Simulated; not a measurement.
# LiW: a trial structure relaxed

Where does LiW go from the start given, PbS type (C2/m, No. 12)?

Program: an electronic-structure code. Level of theory: DFT PBE, scalar-relativistic, plane waves, PAW. These are calculated values, not measurements.

## 1. The starting structure

Symmetry: C2/m, No. 12, monoclinic system. Conventional cell: a = 4.258 Å, b = 4.200 Å, c = 8.514 Å, α = 90.00°, β = 95.27°, γ = 90.00°. Li (site symmetry m) is surrounded by 5 W at 1.99 to 2.15 Å. Around W (site symmetry m) lie 5 Li at 1.99 to 2.15 Å.

Structure file:

```
CELL_PARAMETERS angstrom
2.12908 -2.09976 0.00000
2.12908 2.09976 0.00000
-0.78201 0.00000 8.47816
ATOMIC_POSITIONS crystal
Li 0.77560 0.77560 0.63638
Li 0.22440 0.22440 0.36362
W 0.26840 0.26840 0.59860
W 0.73160 0.73160 0.40140
```

## 2. Quick check of gap, pressure and forces

The input, input.yaml:

```yaml
crystal:
  lattice:
    - [2.1290803454, -2.0997561645, 0.0]
    - [2.1290803454, 2.0997561645, 0.0]
    - [-0.7820143605, 0.0, 8.4781565033]
  atoms:
    - { symbol: Li, position: [0.7756, 0.7756, 0.63638] }
    - { symbol: Li, position: [0.2244, 0.2244, 0.36362] }
    - { symbol: W, position: [0.2684, 0.2684, 0.5986] }
    - { symbol: W, position: [0.7316, 0.7316, 0.4014] }
basis:
  ecutwfc: 420
kpoints:
  mp_grid: { grid: [6, 6, 2] }
hamiltonian:
  xc: pbe
scf:
  occupations: { method: gaussian, width: 0.1 }
  lower_state_search: "off"
output:
  forces: true
  stress: true
  eigenvalues: true
```

Command:

```bash
$ dft run input.yaml --threads 1 --pin off --max-ram 2560MiB --backend cpu --events-out ev --progress --plain --runs-dir out
```

What it wrote, cut to the lines that bear on the results:

```text
Warning: RAYON_NUM_THREADS=1 ignored (pool sized by the plan → 1); use --threads N
[...]
Pseudopotentials: kind: paw
Pseudopotential: Li, paw, valence charge 3, recommended cutoff 420 eV (normal), Li.paw
Pseudopotential: W, paw, valence charge 14, recommended cutoff 420 eV (normal), W.paw
Functional definition: PBE
[...]
Crystal: 4 atoms, lattice volume = 75.804 Å³
Basis set: ecut = 420 eV, 1433 PW (Γ), exchange–correlation on 40×40×120 points (8 copies of the dense FFT grid, shifted against one another)
Bands: 21, of which v1, the nominal top of the filled ones, is band 17 counted from 1 (16 counted from 0)
Symmetry: 4 space group operations
Space group: C2/m (ITA 12), of the structure as read, at distance tolerance 4.2e-5 Å
[...]
SCF converged after 8 iterations
Free energy (F): -21166.977647 eV
[...]
E sigma→0 (E₀):  -21166.967716 eV
Entropy (-TS):   -0.019861 eV (-4.965 meV/atom)
Fermi energy:    8.416866 eV
[...]
--- Forces (eV/Å), atoms counted from 1 ---
  atom   1  Li    -0.00752603    -0.00000000     6.95568850
  atom   2  Li     0.00752603     0.00000000    -6.95568850
  atom   3  W      0.01298873    -0.00000000     1.64804053
  atom   4  W     -0.01298873     0.00000000    -1.64804053
[...]
--- Stress (GPa, compression-positive) ---
       39.720834       0.000000       0.013386
        0.000000      42.183854      -0.000000
        0.013386      -0.000000      39.522887
  P = ⅓ Tr σ = 40.4759 GPa (404.759 kbar)
--- Band table (eV; the first three rows and the last of 26) ---
[... band rows left out ...]
[...]
```

It took 2.9 s on 1 thread of Arm Neoverse V2, shared host; peak memory 0.32 GiB.

Read-out: pressure 40.5 GPa, largest force 6.96 eV/Å, gap on this mesh none (metal). With stress or forces this large, a rough relaxation on a coarse mesh goes ahead of the careful one.

(Part 1 of 4 ends here.)
